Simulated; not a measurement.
# S on a two-dimensional sheet of ZnSe of the honeycomb type: a line through an energy map, part 2 of 2

One line of a two-coordinate grid on S on a two-dimensional sheet of ZnSe of the honeycomb type (2 atoms of substrate and one adsorbate in a 1 × 1 cell): height of S3 above the plane of Zn1 is varied, at position of S3 along the long diagonal of the hexagonal surface cell, from above Zn1 = 3.91 Å.

DFT PBE+D3(BJ), scalar-relativistic, plane waves, PAW. Earlier steps stand in the parts before.

## 6. Changed: xc rpbe, ecutwfc left out

The input, input.yaml:

```yaml
crystal:
  lattice:
    - [4.0653986973, 0.0, 0.0]
    - [-2.0326993487, 3.5207385483, 0.0]
    - [0.0, 0.0, 17.256247732]
  atoms:
    - { symbol: Zn, position: [0.3333333333, 0.6666666667, 0.2466496656] }
    - { symbol: Se, position: [0.6666666667, 0.3333333333, 0.2318001029] }
    - { symbol: S, position: [0.8888888889, 0.1111111111, 0.4106482384], spin: 2.0 }
kpoints:
  mp_grid: { grid: [9, 9, 1] }
hamiltonian:
  xc: rpbe
  pseudopotentials: { kind: paw, paw: { folder: soft_1 } }
  dispersion: d3bj
scf:
  occupations: { method: gaussian, width: 0.05 }
output:
  forces: true
  eigenvalues: true
magnetization:
  spin_polarized: true
efield:
  axis: 3
  dipole_correction: true
  ramp_width: 0.04
```

Run with:

```sh
$ dft run input.yaml --threads 1 --pin off --max-ram 3072MiB --backend cpu --events-out ev --progress --plain --runs-dir out
```

Standard output:

```text
Warning: RAYON_NUM_THREADS=1 ignored (pool sized by the plan → 1); use --threads N
Engine: dft, x86_64-unknown-linux-gnu
Pseudopotentials: kind: paw
Pseudopotential: Zn, paw, valence charge 12, recommended cutoff 420 eV (normal), <dir>
Pseudopotential: Se, paw, valence charge 16, recommended cutoff 420 eV (normal), <dir>
Pseudopotential: S, paw, valence charge 6, recommended cutoff 420 eV (normal), <dir>
Functional definition: RPBE
  parameter kappa = 0.804
  parameter beta = 0.06672455060314922
  exchange = rpbe_x(kappa = kappa, mu = beta*pi^2/3)
  correlation = pbe_c(beta = beta)
Crystal: 3 atoms, lattice volume = 246.992 Å³
Basis set: ecut = 420 eV, 4833 PW (Γ), exchange–correlation on 60×60×240 points (8 copies of the dense FFT grid, shifted against one another)
Bands: 22, of which v1, the nominal top of the filled ones, is band 17 counted from 1 (16 counted from 0)
Symmetry: 2 space group operations
k-points: 25 of 81 (time reversal used)
Non-local potential: Zn, projectors of the file, l = 0: 2, l = 1: 2, l = 2: 3, l = 3: 1
Non-local potential: Se, projectors of the file, l = 0: 2, l = 1: 2, l = 2: 3, l = 3: 1
Non-local potential: S, projectors of the file, l = 0: 2, l = 1: 2, l = 2: 1
PAW form: soft (Blöchl's): semilocal exchange-correlation on the pseudo side does not see the compensation charge
PAW frozen core: Zn, regenerated for the run's functional, and the local potential with it (the file was generated under x = pbe(κ = 0.804, μ = 0.2195149727645171), c = pbe(β = 0.06672455060314922))
PAW frozen core: Se, regenerated for the run's functional, and the local potential with it (the file was generated under x = pbe(κ = 0.804, μ = 0.2195149727645171), c = pbe(β = 0.06672455060314922))
PAW frozen core: S, regenerated for the run's functional, and the local potential with it (the file was generated under x = pbe(κ = 0.804, μ = 0.2195149727645171), c = pbe(β = 0.06672455060314922))
PAW one-centre angular grid: Zn, 590 points (default); XC on 64 Gauss nodes
PAW one-centre angular grid: Se, 590 points (default); XC on 64 Gauss nodes
PAW one-centre angular grid: S, 110 points (default); XC on 64 Gauss nodes
Starting moments: Σ|m| = 2 μB on 1 of 3 sites
Initial wavefunctions: pseudopotential atomic-orbital guess
Functional: x = rpbe, c = pbe(β = 0.06672455060314922)
SCF iter   1: F=—  HF=-9706.180106 eV  |F-HF|=—  |Δ(HF+E_count)|=         —  Δρ=9.29e-3 (↑9.27e-3 ↓9.29e-3)  dr2=1.27e0  dr2_m=2.64e-2  M=2.000 μB ∫|m|=2.010 μB  β_m=0.30  ethr=3.10e-3  p=0.000 e·Å  D=1.79e-5 V/Å  ΔV_dip=-0.00 eV  dr2_dipole=2.58e-2  V_vac-E_F(+/−)=6.01/6.01 eV  ⟨swp⟩=7.7  Hψ=6419  notcnv=0
efield: sawtooth ramp at fractional position 0.8012 (placed from the atoms, in the widest stretch of the axis that holds none; the zero of the levels goes with the place), width 0.0400; the density the first Hamiltonian is built on has a dipole p = 0.000 e·Å; the dipole correction subtracts the counter field D = 1.79e-5 V/Å, which shifts the + side's vacuum level by -0.00 eV against the − side's; the planar-averaged density in the ramp window peaks in size at 9.7e-6 e/Å³
preconditioner: auto → LDOS  [metal: Δε(μ)=0.043 eV  Ē_g=9.464 eV  σ=0.050 eV  W_gap=0.45  n_scr=40 (ndim 8)  ℏωp=11.6 eV  f_vac=0.617  D(μ)=1.42/eV (n_scr^D=4)]
spin=Collinear: LDOS preconditioning applied to the charge; magnetization (m = ρ↑ − ρ↓) channel mixes plain (no charge-response kernel on spin).
SCF iter   2: F=—  HF=-9705.895577 eV  |F-HF|=—  |Δ(HF+E_count)|=   2.85e-1  Δρ=5.40e-3 (↑5.21e-3 ↓5.40e-3)  dr2=3.15e-1  dr2_m=1.56e-2  M=2.000 μB ∫|m|=2.014 μB  β_m=0.30  ethr=3.10e-3  p=-0.031 e·Å  D=-2.25e-2 V/Å  ΔV_dip=0.39 eV  dr2_dipole=2.33e-2  V_vac-E_F(+/−)=6.06/5.67 eV  ⟨swp⟩=2.9  Hψ=2188  notcnv=0  defer=29  κ⁻¹=1.0e0(r=1)
preconditioner: auto → Resta (q_TF=auto, 1.960 Å⁻¹)  ε∞=2.4  [insulator: Δε(μ)=0.067 eV  Ē_g=9.819 eV  σ=0.050 eV  W_gap=0.64  n_scr=40 (ndim 8)  ℏωp=11.6 eV  f_vac=0.619  D(μ)=1.14/eV (n_scr^D=4)  ε∞_Penn≈2.4  vacuum switching on, ρ_ref=7.0e-3 e/Å³]
spin=Collinear: Resta preconditioning applied to the charge; magnetization (m = ρ↑ − ρ↓) channel mixes plain (no charge-response kernel on spin).
SCF iter   3: F=—  HF=-9705.835961 eV  |F-HF|=—  |Δ(HF+E_count)|=   5.96e-2  Δρ=3.32e-3 (↑3.06e-3 ↓3.32e-3)  dr2=6.18e-2  dr2_m=7.09e-3  M=2.000 μB ∫|m|=2.019 μB  β_m=0.30  ethr=9.27e-4  p=-0.079 e·Å  D=-5.75e-2 V/Å  ΔV_dip=0.99 eV  dr2_dipole=6.22e-5  V_vac-E_F(+/−)=6.09/5.10 eV  ⟨swp⟩=2.9  Hψ=1890  notcnv=0  defer=34  κ⁻¹=1.9e-1(r=2)
SCF iter   4: F=—  HF=-9705.838735 eV  |F-HF|=—  |Δ(HF+E_count)|=   2.77e-3  Δρ=2.27e-3 (↑1.92e-3 ↓2.27e-3)  dr2=1.67e-2  dr2_m=4.60e-3  M=2.000 μB ∫|m|=2.023 μB  β_m=0.30  ethr=1.82e-4  p=-0.082 e·Å  D=-5.98e-2 V/Å  ΔV_dip=1.03 eV  dr2_dipole=1.12e-5  V_vac-E_F(+/−)=6.07/5.04 eV  ⟨swp⟩=2.2  Hψ=1576  notcnv=0  defer=34  κ⁻¹=1.8e-2(r=3)
SCF iter   5: F=—  HF=-9705.845521 eV  |F-HF|=—  |Δ(HF+E_count)|=   6.79e-3  Δρ=1.34e-3 (↑1.16e-3 ↓1.34e-3)  dr2=2.17e-3  dr2_m=2.95e-3  M=2.000 μB ∫|m|=2.027 μB  β_m=1.00  ethr=4.91e-5  p=-0.084 e·Å  D=-6.13e-2 V/Å  ΔV_dip=1.06 eV  dr2_dipole=2.80e-6  V_vac-E_F(+/−)=6.05/4.99 eV  ⟨swp⟩=2.5  Hψ=1829  notcnv=0  defer=34  κ⁻¹=1.7e-3(r=4)
SCF iter   6: F=—  HF=-9705.853525 eV  |F-HF|=—  |Δ(HF+E_count)|=   8.00e-3  Δρ=5.50e-4 (↑2.80e-4 ↓5.50e-4)  dr2=5.35e-4  dr2_m=3.25e-4  M=2.000 μB ∫|m|=2.036 μB  β_m=1.00  ethr=6.39e-6  p=-0.082 e·Å  D=-5.98e-2 V/Å  ΔV_dip=1.03 eV  dr2_dipole=1.50e-6  V_vac-E_F(+/−)=6.05/5.02 eV  ⟨swp⟩=3.0  Hψ=2377  notcnv=0  defer=32  κ⁻¹=2.6e-4(r=5)
SCF iter   7: F=—  HF=-9705.854613 eV  |F-HF|=—  |Δ(HF+E_count)|=   1.09e-3  Δρ=3.45e-4 (↑1.55e-4 ↓3.45e-4)  dr2=6.52e-4  dr2_m=3.76e-5  M=2.000 μB ∫|m|=2.039 μB  β_m=1.00  ethr=1.57e-6  p=-0.081 e·Å  D=-5.97e-2 V/Å  ΔV_dip=1.03 eV  dr2_dipole=2.81e-5  V_vac-E_F(+/−)=6.05/5.02 eV  ⟨swp⟩=2.0  Hψ=1618  notcnv=0  defer=32  κ⁻¹=4.4e-6(r=6)
SCF iter   8: F=—  HF=-9705.855082 eV  |F-HF|=—  |Δ(HF+E_count)|=   4.70e-4  Δρ=4.20e-4 (↑3.01e-4 ↓4.20e-4)  dr2=2.19e-3  dr2_m=1.69e-5  M=2.000 μB ∫|m|=2.040 μB  β_m=1.00  ethr=1.57e-6  p=-0.084 e·Å  D=-6.17e-2 V/Å  ΔV_dip=1.06 eV  dr2_dipole=3.87e-4  V_vac-E_F(+/−)=6.06/5.00 eV  ⟨swp⟩=2.0  Hψ=1321  notcnv=0  defer=32  κ⁻¹=2.6e-6(r=7)
SCF iter   9: F=—  HF=-9705.854876 eV  |F-HF|=—  |Δ(HF+E_count)|=   2.07e-4  Δρ=2.41e-4 (↑1.68e-4 ↓2.41e-4)  dr2=4.89e-4  dr2_m=2.26e-5  M=2.000 μB ∫|m|=2.039 μB  β_m=0.30  ethr=1.57e-6  p=-0.075 e·Å  D=-5.53e-2 V/Å  ΔV_dip=0.95 eV  dr2_dipole=8.96e-5  V_vac-E_F(+/−)=6.01/5.05 eV  ⟨swp⟩=2.9  Hψ=2225  notcnv=0  defer=32  κ⁻¹=8.9e-7(r=8)
SCF iter  10: F=—  HF=-9705.854860 eV  |F-HF|=—  |Δ(HF+E_count)|=   1.51e-5  Δρ=1.80e-4 (↑1.30e-4 ↓1.80e-4)  dr2=3.15e-4  dr2_m=1.09e-5  M=2.000 μB ∫|m|=2.039 μB  β_m=0.30  ethr=1.44e-6  p=-0.076 e·Å  D=-5.57e-2 V/Å  ΔV_dip=0.96 eV  dr2_dipole=6.52e-5  V_vac-E_F(+/−)=6.01/5.05 eV  ⟨swp⟩=1.0  Hψ=1068  notcnv=0  defer=32  κ⁻¹=1.2e-6(r=8)
SCF iter  11: F=—  HF=-9705.854813 eV  |F-HF|=—  |Δ(HF+E_count)|=   4.80e-5  Δρ=3.71e-5 (↑3.71e-5 ↓3.51e-5)  dr2=2.21e-5  dr2_m=9.52e-7  M=2.000 μB ∫|m|=2.039 μB  β_m=1.00  ethr=9.25e-7  p=-0.079 e·Å  D=-5.76e-2 V/Å  ΔV_dip=0.99 eV  dr2_dipole=5.54e-6  V_vac-E_F(+/−)=6.03/5.03 eV  ⟨swp⟩=1.8  Hψ=1385  notcnv=0  defer=32  κ⁻¹=6.0e-6(r=8)
SCF iter  12: F=—  HF=-9705.854828 eV  |F-HF|=—  |Δ(HF+E_count)|=   1.56e-5  Δρ=2.40e-5 (↑1.74e-5 ↓2.40e-5)  dr2=1.69e-6  dr2_m=5.30e-7  M=2.000 μB ∫|m|=2.040 μB  β_m=0.30  ethr=6.50e-8  p=-0.078 e·Å  D=-5.73e-2 V/Å  ΔV_dip=0.99 eV  dr2_dipole=8.13e-8  V_vac-E_F(+/−)=6.02/5.03 eV  ⟨swp⟩=2.3  Hψ=1533  notcnv=0  defer=32  κ⁻¹=2.3e-5(r=8)
SCF iter  13: F=—  HF=-9705.854829 eV  |F-HF|=—  |Δ(HF+E_count)|=   1.34e-6  Δρ=2.15e-5 (↑1.21e-5 ↓2.15e-5)  dr2=9.62e-7  dr2_m=4.18e-7  M=2.000 μB ∫|m|=2.040 μB  β_m=1.20  ethr=4.97e-9  p=-0.078 e·Å  D=-5.73e-2 V/Å  ΔV_dip=0.99 eV  dr2_dipole=2.86e-8  V_vac-E_F(+/−)=6.02/5.03 eV  ⟨swp⟩=2.0  Hψ=1280  notcnv=0  defer=32
Mixer restart at iter 13: flushing history
spin-set hold released at iteration 13 (settled: charge residual and site-moment steps within their bounds): the magnetisation degrees of freedom join the quasi-Newton model from the next iteration; the mixer history was flushed
SCF iter  14: F=—  HF=-9705.854832 eV  |F-HF|=—  |Δ(HF+E_count)|=   2.14e-6  Δρ=2.24e-5 (↑7.26e-6 ↓2.24e-5)  dr2=2.02e-6  dr2_m=1.68e-7  M=2.000 μB ∫|m|=2.040 μB  β_m=1.20  ethr=2.83e-9  p=-0.078 e·Å  D=-5.73e-2 V/Å  ΔV_dip=0.99 eV  dr2_dipole=1.86e-7  V_vac-E_F(+/−)=6.02/5.04 eV  ⟨swp⟩=2.0  Hψ=1671  notcnv=0  defer=32  κ⁻¹=1.0e0(r=1)
density mixer auto → broyden: gapped, with many states about μ (density of states about μ 0.78 of a free-electron gas's, 40 screened modes)
SCF iter  15: F=—  HF=-9705.854832 eV  |F-HF|=—  |Δ(HF+E_count)|=   1.83e-7  Δρ=2.14e-5 (↑7.65e-6 ↓2.14e-5)  dr2=1.91e-6  dr2_m=1.31e-7  M=2.000 μB ∫|m|=2.040 μB  β_m=1.20  ethr=2.83e-9  p=-0.078 e·Å  D=-5.73e-2 V/Å  ΔV_dip=0.99 eV  dr2_dipole=1.46e-7  V_vac-E_F(+/−)=6.02/5.04 eV  ⟨swp⟩=1.0  Hψ=1068  notcnv=0  defer=32  κ⁻¹=4.9e-3(r=2)
SCF iter  16: F=—  HF=-9705.854832 eV  |F-HF|=—  |Δ(HF+E_count)|=   2.96e-7  Δρ=1.78e-5 (↑7.55e-6 ↓1.78e-5)  dr2=1.37e-6  dr2_m=7.08e-8  M=2.000 μB ∫|m|=2.040 μB  β_m=1.20  ethr=2.83e-9  p=-0.078 e·Å  D=-5.73e-2 V/Å  ΔV_dip=0.99 eV  dr2_dipole=6.11e-8  V_vac-E_F(+/−)=6.02/5.03 eV  ⟨swp⟩=2.0  Hψ=1349  notcnv=0  defer=32  κ⁻¹=1.5e-3(r=3)
SCF iter  17: F=—  HF=-9705.854832 eV  |F-HF|=—  |Δ(HF+E_count)|=   2.62e-7  Δρ=3.34e-6 (↑2.86e-6 ↓3.34e-6)  dr2=9.53e-8  dr2_m=1.65e-8  M=2.000 μB ∫|m|=2.040 μB  β_m=1.20  ethr=2.94e-10  p=-0.078 e·Å  D=-5.74e-2 V/Å  ΔV_dip=0.99 eV  dr2_dipole=3.00e-8  V_vac-E_F(+/−)=6.03/5.03 eV  ⟨swp⟩=7.6  Hψ=5561  notcnv=0  κ⁻¹=2.0e-4(r=4)
SCF iter  18: F=—  HF=-9705.854832 eV  |F-HF|=—  |Δ(HF+E_count)|=   4.32e-8  Δρ=2.37e-6 (↑8.74e-7 ↓2.37e-6)  dr2=1.58e-8  dr2_m=2.53e-9  M=2.000 μB ∫|m|=2.040 μB  β_m=1.20  ethr=2.80e-10  p=-0.078 e·Å  D=-5.74e-2 V/Å  ΔV_dip=0.99 eV  dr2_dipole=2.34e-9  V_vac-E_F(+/−)=6.03/5.03 eV  ⟨swp⟩=4.8  Hψ=3934  notcnv=0  κ⁻¹=1.8e-4(r=5)
SCF iter  19: F=-9705.854832 eV  HF=-9705.854832 eV  |F-HF|=1.12e-8  |Δ(HF+E_count)|=   5.96e-9  Δρ=1.01e-6 (↑7.96e-7 ↓1.01e-6)  dr2=4.69e-9  dr2_m=6.13e-11  M=2.000 μB ∫|m|=2.040 μB  ethr=4.65e-11  p=-0.078 e·Å  D=-5.74e-2 V/Å  ΔV_dip=0.99 eV  dr2_dipole=3.94e-13  V_vac-E_F(+/−)=6.03/5.03 eV  ⟨swp⟩=4.6  Hψ=3724  notcnv=0
SCF 1 converged in 19 iterations: F = -9705.854832 eV  dr2 = 4.69e-9
this state was not tested for a lower state beside it, because the mixer in use, unlike msr1, does not test its closes by its own steps (another_mixer; see scf.mixing.algorithm and scf.lower_state_search)
SCF converged after 19 iterations
Magnetization: 2.0000 μB (18.0000 up, 16.0000 down)
Absolute magnetization: 2.0368 μB (∫|ρ↑−ρ↓|, with the PAW one-centre terms)
Spin contamination: 0.0064 ħ² per cell (⟨S²⟩ above its minimum at these occupations)
Per-site moments (μB) at R_I (Å): [(0.0035054802862779367, 0.9739559523401022), (0.10335898041817733, 0.9739559523401022), (1.6621168225340446, 1.4273595963321242)]
Free energy (F): -9705.854832 eV
Harris-Foulkes:  -9705.854832 eV  (|F-HF|=1.12e-8)
Internal energy: -9705.853555 eV  (E = F + TS)
E sigma→0 (E₀):  -9705.854194 eV
Entropy (-TS):   -0.001277 eV (-0.426 meV/atom)
Fermi energy:    -2.377963 eV
Dipole field:    D = -0.057420 V/Å  (p = -0.078376 e·Å, saw-weighted, corrected)
Work function:   Φ+ = 6.0252 eV   Φ− = 5.0343 eV
Levels:          The Fermi level and band energies are counted from a zero that moves with the ramp; work functions are not
--- Per-component energies (eV) ---
  E_band       = -690.580266
  E_kinetic    = 357.606024
  E_local      = -17727.575108  (includes V_loc(G=0)·N_el)
  E_nonlocal   = 499.254829
  E_hartree    = 8507.377392
  E_xc         = -249.027122
  E_vxc        = -218.120898  (∫ρ·V_xc dr)
  E_paw        = -4650.419931  (= ΣΔE_a)
  E_vpaw       = -614.731986  (= ΣTr[D̂ρ^β])
  E_aug_tail   = -0.000639  (compensation charges beyond the density's cutoff)
  E_efield     = 0.002250  (sawtooth field / dipole correction)
  E_vefield    = -1.768256  (∫n·V_field dr)
  E_ewald      = 3559.357701
  E_disp       = -2.043794  (pairwise vdW)
  E_core_change = -0.385157  (= ΣΔE_core)
  E_smearing   = -0.001277  (= −TS)
  E_closure    = -0.000000  (closes the sum)
  Σ components = -9705.854832   (vs F -9705.854832, Δ=0.00e0)
--- Forces (eV/Å), atoms counted from 1 ---
  atom   1  Zn     0.02410376    -0.01391631     0.57857894
  atom   2  Se     0.14102847    -0.08142282     0.06807019
  atom   3  S     -0.16513838     0.09534269    -0.64666185
  max |Σ_I F_I| component: 1.27e-5 eV/Å
--- Band table (eV; the first three rows and the last of 50) ---
  k-point 0 ↑: bands = ["-49.6308", "-49.6300", "-49.5698", "-49.5655", "-49.5515", "-15.6695", "-14.4681", "-9.5884", "-9.5866", "-9.1228", "-9.1212", "-9.0490", "-5.4868", "-3.7027", "-3.4371", "-3.4315", "-3.2213", "-3.1667", "-1.1285", "2.1222", "2.8814", "3.3597"]
  k-point 1 ↑: bands = ["-49.6308", "-49.6300", "-49.5698", "-49.5655", "-49.5515", "-15.6084", "-14.4446", "-9.5844", "-9.5611", "-9.1374", "-9.1235", "-9.0403", "-5.4177", "-4.2495", "-3.7507", "-3.5265", "-3.3412", "-3.2832", "-0.3512", "2.2459", "3.0113", "3.2074"]
  k-point 2 ↑: bands = ["-49.6308", "-49.6300", "-49.5698", "-49.5655", "-49.5514", "-15.4458", "-14.3842", "-9.5627", "-9.4903", "-9.1707", "-9.1260", "-9.0231", "-5.6743", "-5.0808", "-4.0971", "-3.8193", "-3.4500", "-3.3806", "0.4931", "2.4690", "3.0090", "3.5385"]
  k-point 24 ↓: bands = ["-49.6214", "-49.6214", "-49.5410", "-49.5393", "-49.5187", "-14.9385", "-12.4374", "-9.3937", "-9.3325", "-9.2038", "-9.1264", "-8.9713", "-7.3948", "-4.6644", "-3.9391", "-2.8817", "-2.0840", "-2.0113", "0.3985", "1.8768", "4.3791", "5.2008"]
```

Run time: 33 s. Hardware: 1 thread of AMD EPYC 7R43 (Zen 3), shared host; peak memory 0.62 GiB.

```tsv
run	ending	energy change	gap (eV)	abs. moment (μB)	force (eV/Å)	cycles	time
step 5	converged	-	0.00	2.03	0.45	16	36 s
variant	converged	not comparable	0.00	2.04	0.67	19	33 s
```

After a change of functional the difference of the totals has no physical meaning; the largest force goes from 0.45 to 0.67 eV/Å.

## 7. Grid point (3.91 Å, 3.33 Å)

The input, input.yaml:

```yaml
crystal:
  lattice:
    - [4.0653986973, 0.0, 0.0]
    - [-2.0326993487, 3.5207385483, 0.0]
    - [0.0, 0.0, 17.256247732]
  atoms:
    - { symbol: Zn, position: [0.3333333333, 0.6666666667, 0.2466496656] }
    - { symbol: Se, position: [0.6666666667, 0.3333333333, 0.2318001029] }
    - { symbol: S, position: [0.8888888889, 0.1111111111, 0.4396232512], spin: 2.0 }
basis:
  ecutwfc: 420
kpoints:
  mp_grid: { grid: [9, 9, 1] }
hamiltonian:
  xc: pbe
  pseudopotentials: { kind: paw, paw: { folder: soft_1 } }
  dispersion: d3bj
scf:
  occupations: { method: gaussian, width: 0.05 }
output:
  forces: true
  eigenvalues: true
  populations: true
magnetization:
  spin_polarized: true
efield:
  axis: 3
  dipole_correction: true
  ramp_width: 0.04
```

Run with:

```sh
$ dft run input.yaml --threads 1 --pin off --max-ram 3072MiB --backend cpu --events-out ev --progress --plain --runs-dir out
```

Standard output (excerpt; [...] marks lines left out):

```text
Warning: RAYON_NUM_THREADS=1 ignored (pool sized by the plan → 1); use --threads N
[...]
[... 5 set-up lines as earlier in the session ...]
[...]
Crystal: 3 atoms, lattice volume = 246.992 Å³
Basis set: ecut = 420 eV, 4833 PW (Γ), exchange–correlation on 60×60×240 points (8 copies of the dense FFT grid, shifted against one another)
Bands: 22, of which v1, the nominal top of the filled ones, is band 17 counted from 1 (16 counted from 0)
[... 1 set-up line as earlier in the session ...]
k-points: 25 of 81 (time reversal used)
[...]
Starting moments: Σ|m| = 2 μB on 1 of 3 sites
[...]
Per-site moments (μB) at R_I (Å): [(0.0017197939929400365, 0.9739559523401022), (0.04935938948658369, 0.9739559523401022), (1.8252965508899806, 1.6140132648668257)]
Free energy (F): -9688.912027 eV
[...]
E sigma→0 (E₀):  -9688.910999 eV
Entropy (-TS):   -0.002056 eV (-0.685 meV/atom)
Fermi energy:    -2.543901 eV
Dipole field:    D = -0.030680 V/Å  (p = -0.041877 e·Å, saw-weighted, corrected)
Work function:   Φ+ = 5.9418 eV   Φ− = 5.4124 eV
Levels:          The Fermi level and band energies are counted from a zero that moves with the ramp; work functions are not
[...]
--- Forces (eV/Å), atoms counted from 1 ---
  atom   1  Zn    -0.00104648     0.00060418     0.23867799
  atom   2  Se     0.06112366    -0.03528976     0.01787229
  atom   3  S     -0.06007517     0.03468442    -0.25655672
[...]
--- Band table (eV; the first three rows and the last of 50) ---
[... band rows left out ...]
[...]
--- Löwdin populations: 3 sites ---
  site symbol       q [e]    m [muB]
     0     Zn     10.7333    -0.0038
     1     Se     17.0204     0.0909
     2      S      6.0673     1.9172
  spilling = 0.005265 (of n_electrons = 34.000000)
```

It took 72 s on 1 thread of AMD EPYC 7R43 (Zen 3), shared host; peak memory 0.61 GiB.

Read from this run: work function 5.94 eV (top face), 5.41 eV (bottom face); dipole along +c -0.042 e·Å per cell.

## 8. The run at (3.91 Å, 4.03 Å)

input.yaml, as its differences from that of step 7:

```diff
@@ -8,3 +8,3 @@
     - { symbol: Se, position: [0.6666666667, 0.3333333333, 0.2318001029] }
-    - { symbol: S, position: [0.8888888889, 0.1111111111, 0.4396232512], spin: 2.0 }
+    - { symbol: S, position: [0.8888888889, 0.1111111111, 0.4801882692], spin: 2.0 }
 basis:
```

Run with:

```sh
$ dft run input.yaml --threads 1 --pin off --max-ram 3072MiB --backend cpu --events-out ev --progress --plain --runs-dir out
```

Standard output (excerpt; [...] marks lines left out):

```text
Warning: RAYON_NUM_THREADS=1 ignored (pool sized by the plan → 1); use --threads N
[...]
[... 5 set-up lines as earlier in the session ...]
[...]
Crystal: 3 atoms, lattice volume = 246.992 Å³
Basis set: ecut = 420 eV, 4833 PW (Γ), exchange–correlation on 60×60×240 points (8 copies of the dense FFT grid, shifted against one another)
Bands: 22, of which v1, the nominal top of the filled ones, is band 17 counted from 1 (16 counted from 0)
[... 1 set-up line as earlier in the session ...]
k-points: 25 of 81 (time reversal used)
[...]
Starting moments: Σ|m| = 2 μB on 1 of 3 sites
[...]
Per-site moments (μB) at R_I (Å): [(0.0006281181882923528, 0.9739559523401022), (0.016591696928788528, 0.9739559523401022), (1.8951223893242457, 1.676976962599515)]
Free energy (F): -9688.785720 eV
[...]
E sigma→0 (E₀):  -9688.783996 eV
Entropy (-TS):   -0.003448 eV (-1.149 meV/atom)
Fermi energy:    -2.723762 eV
Dipole field:    D = -0.002697 V/Å  (p = -0.003681 e·Å, saw-weighted, corrected)
Work function:   Φ+ = 5.8871 eV   Φ− = 5.8406 eV
Levels:          The Fermi level and band energies are counted from a zero that moves with the ramp; work functions are not
[...]
--- Forces (eV/Å), atoms counted from 1 ---
  atom   1  Zn    -0.00171185     0.00098834     0.09353577
  atom   2  Se     0.01756505    -0.01014118     0.02611693
  atom   3  S     -0.01584292     0.00914691    -0.11966558
[...]
--- Band table (eV; the first three rows and the last of 50) ---
[... band rows left out ...]
[...]
--- Löwdin populations: 3 sites ---
  site symbol       q [e]    m [muB]
     0     Zn     10.7386    -0.0014
     1     Se     17.0584     0.0311
     2      S      6.0222     1.9720
  spilling = 0.005318 (of n_electrons = 34.000000)
```

Wall time 42 s (1 thread of AMD EPYC 7R43 (Zen 3), shared host); peak memory 0.61 GiB.

From the log: work function 5.89 eV (top face), 5.84 eV (bottom face).

## 9. What came out

What follows sums up all 2 parts.

| height of S3 above the plane of Zn1 (Å) | step | energy (eV) | slope (eV per Å) | band gap on the k-mesh (eV) | magnetic moment (μB per cell) | dipole moment (e·Å) |
| --- | --- | --- | --- | --- | --- | --- |
| 1.07 | 3 | 1.01 | −5.0 | 0.00 | 0.00 | −0.082 |
| 1.75 | 4 | 0.00 | 1.2 | 0.44 | 0.00 | −0.165 |
| 2.43 | – | 0.74 | 0.3 | 0.00 | 2.00 | −0.097 |
| 2.83 | 5 | 0.89 | 0.4 | 0.00 | 2.00 | −0.079 |
| 3.33 | 7 | 1.05 | 0.3 | 0.00 | 2.00 | −0.042 |
| 4.03 | 8 | 1.17 | 0.1 | 0.00 | 2.00 | −0.004 |

Energies count from the lowest point of the line. Rows without a step come from runs not printed here or follow by symmetry. Slopes come from the forces (and the stress, where the cell changes), not from differences of energies.

```tsv
run	outcome
step 6, run with xc rpbe, ecutwfc left out (against step 5)	converged; the largest force goes from 0.45 to 0.67 eV/Å
```

What this shows: The lowest point computed on the line is at 1.75 Å. The highest point computed, at 4.03 Å, lies 1.17 eV above the lowest. The gap on the mesh reads zero on part of the line; semilocal functionals close small gaps early. This is one cut through a surface in two coordinates; the map's lowest point lies off it. The host is rigid and the atom is kept to this plane, so wells and barriers of the map are not those of diffusion. The gap on the mesh closes on part of the grid.
